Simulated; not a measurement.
# BaH: from a guess to a relaxed structure, part 2 of 2

Where does this trial cell of BaH go when cell and atoms are let free?

DFT PBE, scalar-relativistic, plane waves, PAW. Earlier steps stand in the parts before.

**4. Full relaxation**

The end of the coarse run is made exact in the group found at a tolerance of 0.06 Å and reduced to its primitive cell.

File input.yaml:

```yaml
crystal:
  lattice:
    - [-1.9894772063, 3.5706476092, 3.6133486616]
    - [1.9894772063, -3.5706476092, 3.6133486616]
    - [1.9894772063, 3.5706476092, -3.6133486616]
  atoms:
    - { symbol: Ba, position: [0.0, 0.5, 0.5] }
    - { symbol: Ba, position: [0.5, 0.5, 0.0] }
    - { symbol: H, position: [0.3753734006, 0.1253734006, 0.25] }
    - { symbol: H, position: [0.6246265994, 0.8746265994, 0.75] }
basis:
  ecutwfc: 420
kpoints:
  mp_grid: { grid: [14, 14, 14] }
hamiltonian:
  xc: pbe
scf:
  occupations: { method: gaussian, width: 0.1 }
output:
  forces: true
  stress: true
  eigenvalues: true
  write_density: true
  write_potential: true
  elf: true
  volumetric_format: npy
relax:
  adjacent_minimum: "off"
  f_tol: 0.01
  max_steps: 80
  cell: { stress_tol: 0.05 }
```

Run with:

```console
$ dft run input.yaml --threads 1 --pin off --max-ram 2560MiB --backend cpu --events-out ev --progress --plain --runs-dir out
```

Log:

```text
Warning: RAYON_NUM_THREADS=1 ignored (pool sized by the plan → 1); use --threads N
Engine: dft, x86_64-unknown-linux-gnu
Pseudopotentials: kind: paw
Pseudopotential: Ba, paw, valence charge 10, recommended cutoff 420 eV (normal), Ba.paw
Pseudopotential: H, paw, valence charge 1, recommended cutoff 420 eV (normal), H.paw
Functional definition: PBE
  parameter kappa = 0.804
  parameter beta = 0.06672455060314922
  exchange = pbe_x(kappa = kappa, mu = beta*pi^2/3)
  correlation = pbe_c(beta = beta)
Crystal: 4 atoms, lattice volume = 102.673 Å³
Basis set: ecut = 420 eV, 2005 PW (Γ), exchange–correlation on 80×80×80 points (8 copies of the dense FFT grid, shifted against one another)
Bands: 15, of which v1, the nominal top of the filled ones, is band 11 counted from 1 (10 counted from 0)
Symmetry: 8 space group operations
Space group: Imma (ITA 74), of the structure as read, at distance tolerance 4.7e-5 Å
k-points: 428 of 2744
Non-local potential: Ba, projectors of the file, l = 0: 3, l = 1: 2, l = 2: 2, l = 3: 2
Non-local potential: H, projectors of the file, l = 0: 2, l = 1: 1
PAW form: soft (Blöchl's): semilocal exchange-correlation on the pseudo side does not see the compensation charge
PAW one-centre angular grid: Ba, 194 points (default); XC on 64 Gauss nodes
PAW one-centre angular grid: H, 110 points (default); XC on 64 Gauss nodes
Initial density: superposition of atomic densities (neutral atoms: chi_scale 0, normalization atom), corrected by the library's trained network
Initial wavefunctions: pseudopotential atomic-orbital guess
Functional: x = pbe(κ = 0.804, μ = 0.2195149727645171), c = pbe(β = 0.06672455060314922)
SCF iter   1: F=—  HF=-11931.579897 eV  |F-HF|=—  |Δ(HF+E_count)|=         —  Δρ=3.76e-3  dr2=3.61e-2  ethr=1.77e-3  ⟨swp⟩=6.7  Hψ=41161  notcnv=0
preconditioner: auto → Kerker (q_TF=auto, 2.111 Å⁻¹)  [metal: Δε(μ)=0.005 eV  Ē_g=11.540 eV  σ=0.100 eV  W_gap=0.03  n_scr=16 (ndim 8)  ℏωp=15.5 eV  f_vac=0.000  D(μ)=1.45/eV (n_scr^D=4)]
SCF iter   2: F=—  HF=-11931.575263 eV  |F-HF|=—  |Δ(HF+E_count)|=   4.63e-3  Δρ=2.53e-3  dr2=1.85e-2  ethr=1.64e-4  ⟨swp⟩=1.0  Hψ=9849  notcnv=0
SCF iter   3: F=—  HF=-11931.571109 eV  |F-HF|=—  |Δ(HF+E_count)|=   4.15e-3  Δρ=5.89e-4  dr2=9.30e-4  ethr=8.42e-5  ⟨swp⟩=3.0  Hψ=10951  notcnv=0
SCF iter   4: F=—  HF=-11931.570978 eV  |F-HF|=—  |Δ(HF+E_count)|=   1.31e-4  Δρ=1.64e-4  dr2=6.56e-5  ethr=4.23e-6  ⟨swp⟩=2.4  Hψ=8835  notcnv=0
SCF iter   5: F=—  HF=-11931.570973 eV  |F-HF|=—  |Δ(HF+E_count)|=   5.63e-6  Δρ=6.77e-5  dr2=9.65e-6  ethr=2.98e-7  ⟨swp⟩=2.5  Hψ=9505  notcnv=0
SCF iter   6: F=—  HF=-11931.570973 eV  |F-HF|=—  |Δ(HF+E_count)|=   4.43e-7  Δρ=1.52e-5  dr2=3.64e-7  ethr=4.39e-8  ⟨swp⟩=2.0  Hψ=7910  notcnv=0
SCF iter   7: F=-11931.570973 eV  HF=-11931.570973 eV  |F-HF|=5.44e-9  |Δ(HF+E_count)|=   1.88e-7  Δρ=3.06e-6  dr2=9.93e-9  ethr=4.55e-10  ⟨swp⟩=10.8  Hψ=53735  notcnv=0
SCF 1 converged in 7 iterations: F = -11931.570973 eV  dr2 = 9.93e-9
relax step   1: F+E_penalty+E_count = -11931.57097314 eV  Δ(F+E_penalty+E_count) = +0.000e0 eV  max|allowed force component| = 2.621e-2 eV/Å  Δτ_max = 0.0000 Å  P = +0.077 GPa  Ω = 102.673 Å³  (7 SCF iters, dr2 threshold 1.00e-7 eV, accepted)
Crystal: 4 atoms, lattice volume = 102.969 Å³
Initial density: handed on by an earlier stage of this run
Initial wavefunctions: those handed on with the density
iter 1 solved again at ethr=2.25e-6 eV; its pass at ethr=3.10e-3 eV (dr2=4.94e-4 eV) is discarded
SCF iter   1: F=—  HF=-11931.572276 eV  |F-HF|=—  |Δ(HF+E_count)|=         —  Δρ=6.75e-4  dr2=6.00e-4  ethr=2.25e-6  ⟨swp⟩=2.3  Hψ=45475  notcnv=0
preconditioner: auto → Kerker (q_TF=auto, 2.109 Å⁻¹)  [metal: Δε(μ)=0.002 eV  Ē_g=11.571 eV  σ=0.100 eV  W_gap=0.01  n_scr=16 (ndim 8)  ℏωp=15.5 eV  f_vac=0.000  D(μ)=1.59/eV (n_scr^D=4)]
SCF iter   2: F=—  HF=-11931.572187 eV  |F-HF|=—  |Δ(HF+E_count)|=   8.89e-5  Δρ=4.09e-4  dr2=2.55e-4  ethr=2.25e-6  ⟨swp⟩=1.0  Hψ=6420  notcnv=0
SCF iter   3: F=—  HF=-11931.572115 eV  |F-HF|=—  |Δ(HF+E_count)|=   7.20e-5  Δρ=6.34e-5  dr2=6.53e-6  ethr=1.16e-6  ⟨swp⟩=2.0  Hψ=7287  notcnv=0
SCF iter   4: F=—  HF=-11931.572115 eV  |F-HF|=—  |Δ(HF+E_count)|=   1.20e-7  Δρ=2.01e-5  dr2=3.46e-7  ethr=2.97e-8  ⟨swp⟩=2.2  Hψ=11033  notcnv=0
SCF iter   5: F=-11931.572115 eV  HF=-11931.572115 eV  |F-HF|=8.34e-9  |Δ(HF+E_count)|=   1.72e-7  Δρ=3.87e-6  dr2=2.11e-8  ethr=5.16e-10  ⟨swp⟩=9.9  Hψ=51743  notcnv=0
SCF 2 converged in 5 iterations: F = -11931.572115 eV  dr2 = 2.11e-8
relax step   2: F+E_penalty+E_count = -11931.57211521 eV  Δ(F+E_penalty+E_count) = -1.142e-3 eV  max|allowed force component| = 1.700e-2 eV/Å  Δτ_max = 0.0154 Å  P = +0.069 GPa  Ω = 102.969 Å³  energy of the carried Pulay correction = -6.635e-5 eV  (5 SCF iters, dr2 threshold 1.14e-7 eV, accepted)
Crystal: 4 atoms, lattice volume = 103.820 Å³
Basis set: ecut = 420 eV, 2023 PW (Γ), exchange–correlation on 80×80×80 points (8 copies of the dense FFT grid, shifted against one another)
iter 1 solved again at ethr=9.44e-6 eV; its pass at ethr=3.10e-3 eV (dr2=2.08e-3 eV) is discarded
SCF iter   1: F=—  HF=-11931.573753 eV  |F-HF|=—  |Δ(HF+E_count)|=         —  Δρ=1.24e-3  dr2=2.15e-3  ethr=9.44e-6  ⟨swp⟩=1.5  Hψ=45657  notcnv=0
preconditioner: auto → Kerker (q_TF=auto, 2.107 Å⁻¹)  [metal: Δε(μ)=0.002 eV  Ē_g=11.565 eV  σ=0.100 eV  W_gap=0.01  n_scr=16 (ndim 8)  ℏωp=15.5 eV  f_vac=0.000  D(μ)=1.57/eV (n_scr^D=4)]
SCF iter   2: F=—  HF=-11931.573401 eV  |F-HF|=—  |Δ(HF+E_count)|=   3.53e-4  Δρ=7.45e-4  dr2=9.40e-4  ethr=9.44e-6  ⟨swp⟩=1.0  Hψ=6420  notcnv=0
SCF iter   3: F=—  HF=-11931.573096 eV  |F-HF|=—  |Δ(HF+E_count)|=   3.04e-4  Δρ=1.22e-4  dr2=2.22e-5  ethr=4.27e-6  ⟨swp⟩=2.0  Hψ=7343  notcnv=0
SCF iter   4: F=—  HF=-11931.573099 eV  |F-HF|=—  |Δ(HF+E_count)|=   2.50e-6  Δρ=2.79e-5  dr2=8.37e-7  ethr=1.01e-7  ⟨swp⟩=2.2  Hψ=11045  notcnv=0
SCF iter   5: F=-11931.573099 eV  HF=-11931.573099 eV  |F-HF|=6.26e-9  |Δ(HF+E_count)|=   3.34e-7  Δρ=7.40e-6  dr2=1.06e-7  ethr=5.39e-10  ⟨swp⟩=11.1  Hψ=57805  notcnv=0
SCF 3 converged in 5 iterations: F = -11931.573099 eV  dr2 = 1.06e-7
  Residual-converged pass: ⟨swp⟩=1.0  Hψ=8134  notcnv=0  max |occ|·‖R‖ = 7.1e-9 eV (tolerance 1.0e-8 eV)  dr2=1.06e-7  dr2_onsite=2.18e-10  max |Δocc| = 5.1e-11
relax step   3: F+E_penalty+E_count = -11931.57309922 eV  Δ(F+E_penalty+E_count) = -9.840e-4 eV  max|allowed force component| = 5.301e-3 eV/Å  Δτ_max = 0.0292 Å  P = +0.027 GPa  Ω = 103.820 Å³  energy of the carried Pulay correction = -2.557e-4 eV  (5 SCF iters, dr2 threshold 1.19e-7 eV, accepted)
Crystal: 4 atoms, lattice volume = 104.326 Å³
Basis set: ecut = 420 eV, 2031 PW (Γ), exchange–correlation on 80×80×80 points (8 copies of the dense FFT grid, shifted against one another)
iter 1 solved again at ethr=2.75e-7 eV; its pass at ethr=3.10e-3 eV (dr2=6.04e-5 eV) is discarded
SCF iter   1: F=—  HF=-11931.573103 eV  |F-HF|=—  |Δ(HF+E_count)|=         —  Δρ=2.06e-4  dr2=6.80e-5  ethr=2.75e-7  ⟨swp⟩=3.0  Hψ=50873  notcnv=0
preconditioner: auto → Kerker (q_TF=auto, 2.105 Å⁻¹)  [metal: Δε(μ)=0.006 eV  Ē_g=11.558 eV  σ=0.100 eV  W_gap=0.03  n_scr=16 (ndim 8)  ℏωp=15.4 eV  f_vac=0.000  D(μ)=1.54/eV (n_scr^D=4)]
SCF iter   2: F=—  HF=-11931.573095 eV  |F-HF|=—  |Δ(HF+E_count)|=   8.57e-6  Δρ=1.29e-4  dr2=3.06e-5  ethr=2.75e-7  ⟨swp⟩=1.0  Hψ=6420  notcnv=0
SCF iter   3: F=—  HF=-11931.573089 eV  |F-HF|=—  |Δ(HF+E_count)|=   5.94e-6  Δρ=2.54e-5  dr2=7.19e-7  ethr=1.39e-7  ⟨swp⟩=3.0  Hψ=11195  notcnv=0
SCF iter   4: F=—  HF=-11931.573089 eV  |F-HF|=—  |Δ(HF+E_count)|=   3.26e-7  Δρ=6.81e-6  dr2=1.02e-7  ethr=3.27e-9  ⟨swp⟩=2.9  Hψ=11437  notcnv=0
SCF iter   5: F=-11931.573089 eV  HF=-11931.573089 eV  |F-HF|=1.45e-9  |Δ(HF+E_count)|=   1.76e-8  Δρ=1.98e-6  dr2=6.39e-9  ethr=1.13e-10  ⟨swp⟩=9.8  Hψ=51298  notcnv=0
SCF 4 converged in 5 iterations: F = -11931.573089 eV  dr2 = 6.39e-9
relax step   4: F+E_penalty+E_count = -11931.57308927 eV  Δ(F+E_penalty+E_count) = +9.951e-6 eV  max|allowed force component| = 4.772e-3 eV/Å  Δτ_max = 0.0004 Å  P = -0.034 GPa  Ω = 104.326 Å³  energy of the carried Pulay correction = -3.677e-4 eV  (5 SCF iters, dr2 threshold 2.49e-8 eV, accepted)
Crystal: 4 atoms, lattice volume = 104.161 Å³
iter 1 solved again at ethr=3.41e-8 eV; its pass at ethr=3.10e-3 eV (dr2=7.50e-6 eV) is discarded
SCF iter   1: F=—  HF=-11931.573169 eV  |F-HF|=—  |Δ(HF+E_count)|=         —  Δρ=8.38e-5  dr2=9.36e-6  ethr=3.41e-8  ⟨swp⟩=3.5  Hψ=50494  notcnv=0
SCF iter   2: F=—  HF=-11931.573166 eV  |F-HF|=—  |Δ(HF+E_count)|=   2.87e-6  Δρ=4.74e-5  dr2=3.56e-6  ethr=3.41e-8  ⟨swp⟩=1.0  Hψ=6466  notcnv=0
SCF iter   3: F=—  HF=-11931.573165 eV  |F-HF|=—  |Δ(HF+E_count)|=   8.13e-7  Δρ=8.31e-6  dr2=1.10e-7  ethr=1.62e-8  ⟨swp⟩=3.0  Hψ=10972  notcnv=0
SCF iter   4: F=-11931.573165 eV  HF=-11931.573165 eV  |F-HF|=2.72e-9  |Δ(HF+E_count)|=   4.97e-9  Δρ=2.07e-6  dr2=8.85e-9  ethr=5.66e-11  ⟨swp⟩=9.5  Hψ=50203  notcnv=0
SCF 5 converged in 4 iterations: F = -11931.573165 eV  dr2 = 8.85e-9
relax step   5: F+E_penalty+E_count = -11931.57316518 eV  Δ(F+E_penalty+E_count) = -7.591e-5 eV  max|allowed force component| = 1.843e-4 eV/Å  Δτ_max = 0.0016 Å  P = -0.003 GPa  Ω = 104.161 Å³  energy of the carried Pulay correction = -3.314e-4 eV  (4 SCF iters, dr2 threshold 1.25e-8 eV, accepted)
Initial wavefunctions: pseudopotential atomic-orbital guess (no wavefunctions were taken with the density)
iter 1 solved again at ethr=3.04e-7 eV; its pass at ethr=3.10e-3 eV (dr2=6.69e-5 eV) is discarded
SCF iter   1: F=—  HF=-11931.573473 eV  |F-HF|=—  |Δ(HF+E_count)|=         —  Δρ=6.45e-5  dr2=1.72e-7  ethr=3.04e-7  ⟨swp⟩=3.1  Hψ=60252  notcnv=0
preconditioner: auto → Kerker (q_TF=auto, 2.105 Å⁻¹)  [metal: Δε(μ)=0.007 eV  Ē_g=11.558 eV  σ=0.100 eV  W_gap=0.04  n_scr=16 (ndim 8)  ℏωp=15.4 eV  f_vac=0.000  D(μ)=1.54/eV (n_scr^D=4)]
SCF iter   2: F=—  HF=-11931.573509 eV  |F-HF|=—  |Δ(HF+E_count)|=   3.60e-5  Δρ=3.28e-5  dr2=4.58e-8  ethr=7.80e-10  ⟨swp⟩=2.1  Hψ=11154  notcnv=0
SCF iter   3: F=—  HF=-11931.573522 eV  |F-HF|=—  |Δ(HF+E_count)|=   1.27e-5  Δρ=6.66e-7  dr2=7.77e-10  ethr=2.08e-10  ⟨swp⟩=2.4  Hψ=10427  notcnv=0
SCF iter   4: F=—  HF=-11931.573522 eV  |F-HF|=—  |Δ(HF+E_count)|=  3.44e-10  Δρ=2.20e-7  dr2=1.55e-10  ethr=3.53e-12  ⟨swp⟩=2.2  Hψ=8509  notcnv=0
SCF iter   5: F=-11931.573522 eV  HF=-11931.573522 eV  |F-HF|=5.46e-12  |Δ(HF+E_count)|=  1.07e-10  Δρ=6.30e-8  dr2=3.82e-12  ethr=1.00e-12  ⟨swp⟩=6.6  Hψ=35407  notcnv=0
SCF 6 converged in 5 iterations: F = -11931.573522 eV  dr2 = 3.82e-12
relax step   6: F+E_penalty+E_count = -11931.57352170 eV  Δ(F+E_penalty+E_count) = -3.565e-4 eV  max|allowed force component| = 1.380e-4 eV/Å  Δτ_max = 0.0000 Å  P = -0.001 GPa  Ω = 104.161 Å³  stress off target by 3.34e-3 GPa  SCF on the basis re-selected at this cell (its energy is not comparable with the rows above)  (5 SCF iters)
basis re-selected at this cell: Δ(F+E_penalty+E_count) = -3.565e-4 eV, ΔP = +0.002 GPa vs the last step (what re-selecting the basis moved, of the pressure what is left beyond the Pulay correction that the steps carried, after the strain that the cell walked since its last selection, with what the two solves' SCF thresholds leave and, on support functions, any second-order correction that the steps lacked; it is no measure of the basis error at this ecutwfc). This SCF's stress stands 3.34e-3 GPa from its target on what of the cell is left free (relax.cell.stress_tol is 5.00e-2 GPa) and its largest allowed force component is 1.38e-4 eV/Å (relax.f_tol is 1.00e-2 eV/Å): within both
SCF converged after 5 iterations
Free energy (F): -11931.573522 eV
Harris-Foulkes:  -11931.573522 eV  (|F-HF|=5.46e-12)
Internal energy: -11931.565800 eV  (E = F + TS)
E sigma→0 (E₀):  -11931.569661 eV
Entropy (-TS):   -0.007722 eV (-1.930 meV/atom)
Fermi energy:    7.725136 eV
--- Per-component energies (eV) ---
  E_band       = -130.317189
  E_kinetic    = 362.341005
  E_local      = -641.231314  (includes V_loc(G=0)·N_el)
  E_nonlocal   = 116.756934
  E_hartree    = 199.180663
  E_xc         = -353.617424
  E_vxc        = -293.914558  (∫ρ·V_xc dr)
  E_paw        = -10452.563774  (= ΣΔE_a)
  E_vpaw       = -72.628403  (= ΣTr[D̂ρ^β])
  E_aug_tail   = -0.002195  (compensation charges beyond the density's cutoff)
  E_ewald      = -1162.429696
  E_smearing   = -0.007722  (= −TS)
  E_closure    = 0.000000  (closes the sum)
  Σ components = -11931.573522   (vs F -11931.573522, Δ=0.00e0)
--- Forces (eV/Å), atoms counted from 1 ---
  atom   1  Ba     0.00000000     0.00000000    -0.00000000
  atom   2  Ba     0.00000000     0.00000000     0.00000000
  atom   3  H     -0.00000000     0.00000000    -0.00013804
  atom   4  H      0.00000000     0.00000000     0.00013804
  max |Σ_I F_I| component: 2.41e-29 eV/Å
--- Stress (GPa, compression-positive) ---
       -0.003340      -0.000000       0.000000
       -0.000000      -0.000122       0.000000
        0.000000       0.000000      -0.000066
  P = ⅓ Tr σ = -0.0012 GPa (-0.012 kbar)
--- Band table (eV; the first three rows and the last of 428) ---
  k-point 0: bands = ["-21.2610", "-21.0324", "-7.1514", "-6.5455", "-6.0678", "-5.9918", "-5.9533", "-5.7946", "2.3615", "5.7304", "6.0241", "7.6021", "7.9481", "8.8227", "9.4644"]
  k-point 1: bands = ["-21.2551", "-21.0324", "-7.1306", "-6.5379", "-6.0701", "-6.0360", "-5.9899", "-5.8131", "2.4572", "5.5268", "6.0987", "7.6713", "8.1108", "8.9060", "9.6811"]
  k-point 2: bands = ["-21.2383", "-21.0329", "-7.0702", "-6.5155", "-6.1558", "-6.0919", "-6.0777", "-5.8656", "2.7220", "5.0986", "6.3165", "7.8708", "8.5024", "9.1451", "9.1973"]
  k-point 427: bands = ["-21.1942", "-21.0942", "-7.3167", "-6.7941", "-6.1271", "-5.9093", "-5.8302", "-5.7209", "4.0418", "4.2929", "7.0724", "7.9723", "8.9283", "9.9226", "9.9286"]
--- Relaxed structure (5 steps of the walk, 5 accepted, 1 SCFs on fresh bases) ---
  F+E_penalty+E_count = -11931.57352170 eV   max|allowed force component| = 1.380e-4 eV/Å   (the final SCF, on the basis selected at the relaxed cell)
  cell:  # Å, volume = 104.1615 Å³
    - [-1.9755928058825658, 3.598719480972405, 3.662703073473419]
    - [1.9755928058825658, -3.598719480972405, 3.662703073473419]
    - [1.9755928058825658, 3.598719480972405, -3.662703073473419]
  atoms:
    - { symbol: Ba, position: [1.8378349083902627e-19, 0.49999999999999994, 0.49999999999999994] }
    - { symbol: Ba, position: [0.5, 0.5, -1.7909046112522897e-36] }
    - { symbol: H, position: [0.3690344566287526, 0.11903445662875263, 0.24999999999999994] }
    - { symbol: H, position: [0.6309655433712473, 0.8809655433712473, 0.7499999999999999] }
```

Wall time 7.9 min (1 thread of Intel Xeon at 2.50GHz (Skylake/Cascade Lake), shared host); peak memory 0.9 GiB.

The steps of the relaxation:

| step | energy from step 1 (eV/cell) | largest force component (eV/Å) | pressure (GPa) | volume (Å³) |
| --- | --- | --- | --- | --- |
| 1 | 0.0000 | 0.0262 | 0.08 | 102.67 |
| 2 | -0.0011 | 0.0170 | 0.07 | 102.97 |
| 3 | -0.0021 | 0.0053 | 0.03 | 103.82 |
| 4 | -0.0021 | 0.0048 | -0.03 | 104.33 |
| 5 | -0.0022 | 0.0002 | 0.00 | 104.16 |
| 6 | -0.0025 | 0.0001 | 0.00 | 104.16 |

Step 1 is the start. Step 6 repeats the geometry before it on a plane-wave basis chosen anew for that cell, so its energy need not be comparable with the rows above.

Lengths and angles in the start's conventional setting:

|  | before | after | change |
| --- | --- | --- | --- |
| a (Å) | 3.979 | 3.951 | -0.7 % |
| b (Å) | 7.141 | 7.197 | +0.8 % |
| c (Å) | 7.227 | 7.325 | +1.4 % |
| volume (Å³/atom) | 25.67 | 26.04 | +1.4 % |
| shortest distance (Å) | 2.684 | 2.754 | +2.6 % |
| space group (0.01 Å) | Imma | Imma | same |

Forces and stress were held to the start's 8 operations: a distortion of lower symmetry was not tested.

The maps below are laid out on this run's own conventional cell (a, b, c = 3.951, 7.197, 7.325 Å).

Density in a lattice plane of the grid's cell (edges 7.20 and 7.33 Å, at 0.000 of the third edge), which holds Ba and H.

Values in e/Å³, 12 rows by 12 columns:
```
0.04 0.04 0.05 0.05 0.05 0.04 0.04 0.07 0.28 1.02 0.28 0.07
0.04 0.04 0.04 0.04 0.04 0.04 0.04 0.07 0.24 0.77 0.24 0.07
0.05 0.06 0.05 0.05 0.05 0.06 0.05 0.05 0.08 0.11 0.08 0.05
0.36 0.22 0.08 0.05 0.08 0.22 0.36 0.19 0.06 0.04 0.06 0.19
1.34 1.12 0.21 0.05 0.21 1.12 1.34 1.14 0.20 0.04 0.20 1.14
0.19 1.38 0.37 0.06 0.37 1.38 0.19 1.38 0.37 0.06 0.37 1.38
1.34 1.14 0.20 0.04 0.20 1.14 1.34 1.12 0.21 0.05 0.21 1.12
0.36 0.19 0.06 0.04 0.06 0.19 0.36 0.22 0.08 0.05 0.08 0.22
0.05 0.05 0.08 0.11 0.08 0.05 0.05 0.06 0.05 0.05 0.05 0.06
0.04 0.07 0.24 0.77 0.24 0.07 0.04 0.04 0.04 0.04 0.04 0.04
0.04 0.07 0.28 1.02 0.28 0.07 0.04 0.04 0.05 0.05 0.05 0.04
0.04 0.05 0.10 0.15 0.10 0.05 0.04 0.05 0.10 0.15 0.10 0.05
```
Columns run along the first of these edges and rows up along the second, over one cell in 12 and 12 even steps from the bottom left corner. Atoms in the plane (fractional): Ba at (0.50, 0.50), Ba at (0.00, 0.50), H at (0.25, 0.12), H at (0.75, 0.88).

ELF in the same plane.

Values, 12 rows by 12 columns:
```
0.05 0.09 0.21 0.29 0.21 0.09 0.05 0.28 0.99 1.00 0.99 0.27
0.14 0.32 0.51 0.56 0.51 0.32 0.14 0.37 0.99 1.00 0.99 0.37
0.08 0.21 0.46 0.63 0.46 0.21 0.08 0.07 0.46 0.79 0.46 0.07
0.62 0.43 0.16 0.22 0.16 0.43 0.62 0.39 0.05 0.05 0.05 0.39
0.70 0.86 0.42 0.04 0.42 0.86 0.70 0.88 0.47 0.02 0.46 0.88
0.04 0.71 0.71 0.02 0.71 0.71 0.04 0.71 0.71 0.02 0.71 0.71
0.70 0.88 0.46 0.02 0.47 0.88 0.70 0.86 0.42 0.04 0.42 0.86
0.62 0.39 0.05 0.05 0.05 0.39 0.62 0.43 0.16 0.22 0.16 0.43
0.08 0.07 0.46 0.79 0.46 0.07 0.08 0.21 0.46 0.63 0.46 0.21
0.14 0.37 0.99 1.00 0.99 0.37 0.14 0.32 0.51 0.56 0.51 0.32
0.05 0.27 0.99 1.00 0.99 0.28 0.05 0.09 0.21 0.29 0.21 0.09
0.02 0.07 0.61 0.90 0.61 0.07 0.02 0.07 0.61 0.90 0.61 0.07
```
Columns run along the first of these edges and rows up along the second, over one cell in 12 and 12 even steps from the bottom left corner. Atoms in the plane (fractional): Ba at (0.50, 0.50), Ba at (0.00, 0.50), H at (0.25, 0.12), H at (0.75, 0.88).

Both are smooth fields of the valence electrons: close to the nuclei they are not physical.

Maxima of ELF outside the ion cores: 1.00 at H; 0.68 between the atoms, 2.7 Å from H.

**5. Changed: n_extra_bands 32**

File input.yaml:

```yaml
crystal:
  lattice:
    - [-1.9755928059, 3.598719481, 3.6627030735]
    - [1.9755928059, -3.598719481, 3.6627030735]
    - [1.9755928059, 3.598719481, -3.6627030735]
  atoms:
    - { symbol: Ba, position: [0.0, 0.5, 0.5] }
    - { symbol: Ba, position: [0.5, 0.5, 0.0] }
    - { symbol: H, position: [0.3690344566, 0.1190344566, 0.25] }
    - { symbol: H, position: [0.6309655434, 0.8809655434, 0.75] }
basis:
  ecutwfc: 420
kpoints:
  mp_grid: { grid: [14, 14, 14] }
hamiltonian:
  xc: pbe
scf:
  occupations: { method: gaussian, width: 0.1 }
  n_extra_bands: 32
output:
  forces: true
  eigenvalues: true
  stress: true
```

Run with:

```console
$ dft run input.yaml --threads 1 --pin off --max-ram 2560MiB --backend cpu --events-out ev --progress --plain --runs-dir out
```

Log (excerpt; [...] marks lines left out):

```text
Warning: RAYON_NUM_THREADS=1 ignored (pool sized by the plan → 1); use --threads N
scf.n_extra_bands = 32 over 11 filled bands (N_el = 22.0): the run solves 43 bands
[...]
[... 4 set-up lines as earlier in the session ...]
[...]
Crystal: 4 atoms, lattice volume = 104.161 Å³
Basis set: ecut = 420 eV, 2031 PW (Γ), exchange–correlation on 80×80×80 points (8 copies of the dense FFT grid, shifted against one another)
Bands: 43, of which v1, the nominal top of the filled ones, is band 11 counted from 1 (10 counted from 0)
[... 2 set-up lines as earlier in the session ...]
k-points: 428 of 2744
[...]
SCF iter   1: F=—  HF=-11931.582036 eV  |F-HF|=—  |Δ(HF+E_count)|=         —  Δρ=3.98e-3  dr2=3.84e-2  ethr=1.77e-3  ⟨swp⟩=6.4  Hψ=106803  notcnv=0  defer=6412
[...]
SCF iter   7: F=-11931.573522 eV  HF=-11931.573522 eV  |F-HF|=6.04e-9  |Δ(HF+E_count)|=   1.73e-7  Δρ=3.00e-6  dr2=1.12e-8  ethr=4.55e-10  ⟨swp⟩=14.1  Hψ=136734  notcnv=0
[...]
SCF converged after 7 iterations
Free energy (F): -11931.573522 eV
[...]
E sigma→0 (E₀):  -11931.569661 eV
Entropy (-TS):   -0.007722 eV (-1.930 meV/atom)
Fermi energy:    7.725137 eV
[...]
--- Forces (eV/Å), atoms counted from 1 ---
  atom   1  Ba     0.00000000     0.00000000     0.00000000
  atom   2  Ba     0.00000000     0.00000000    -0.00000000
  atom   3  H      0.00000000     0.00000000    -0.00015632
  atom   4  H      0.00000000     0.00000000     0.00015632
[...]
--- Stress (GPa, compression-positive) ---
       -0.003406       0.000000       0.000000
        0.000000      -0.000084       0.000000
        0.000000       0.000000      -0.000002
  P = ⅓ Tr σ = -0.0012 GPa (-0.012 kbar)
--- Band table (eV; the first three rows and the last of 428) ---
[...]
```

It took 2.1 min on 1 thread of Intel Xeon at 2.50GHz (Skylake/Cascade Lake), shared host; peak memory 1.5 GiB.

```
    run     ending  energy change  pressure (GPa)  gap (eV)  force (eV/Å)  cycles     time
 step 4  converged              0             0.0      0.00          0.00       -  7.9 min
variant  converged   0.0 meV/atom             0.0      0.00          0.00       7  2.1 min
```

With the changed band count the energy agrees within 0.5 meV/atom.

**6. Results**

The summary covers parts 1 to 2. Changes of volume or cell count from the first structure of part 1.

| quantity | value |
| --- | --- |
| symmetry at the end (tolerance 0.05 Å) | space group Imma (No. 74) |
| conventional cell | a = 3.951 Å, b = 7.197 Å, c = 7.325 Å, α = 90.00°, β = 90.00°, γ = 90.00° |
| volume | 26.04 Å³/atom |
| energy over the elements (uncorrected; H, N, O, F and Cl as molecules) | -0.19 eV/atom |
| gap on the mesh | none (metal) |

What this shows: The symmetry goes from space group C2/c (No. 15) to space group Imma (No. 74), and the volume per atom shrinks by 12.7 % from the first guess. A negative formation energy is needed for stability but isn't enough; other structures and compounds were not set against it here. No finished test with a distortion of lower symmetry is shown, so the end may be a saddle point.
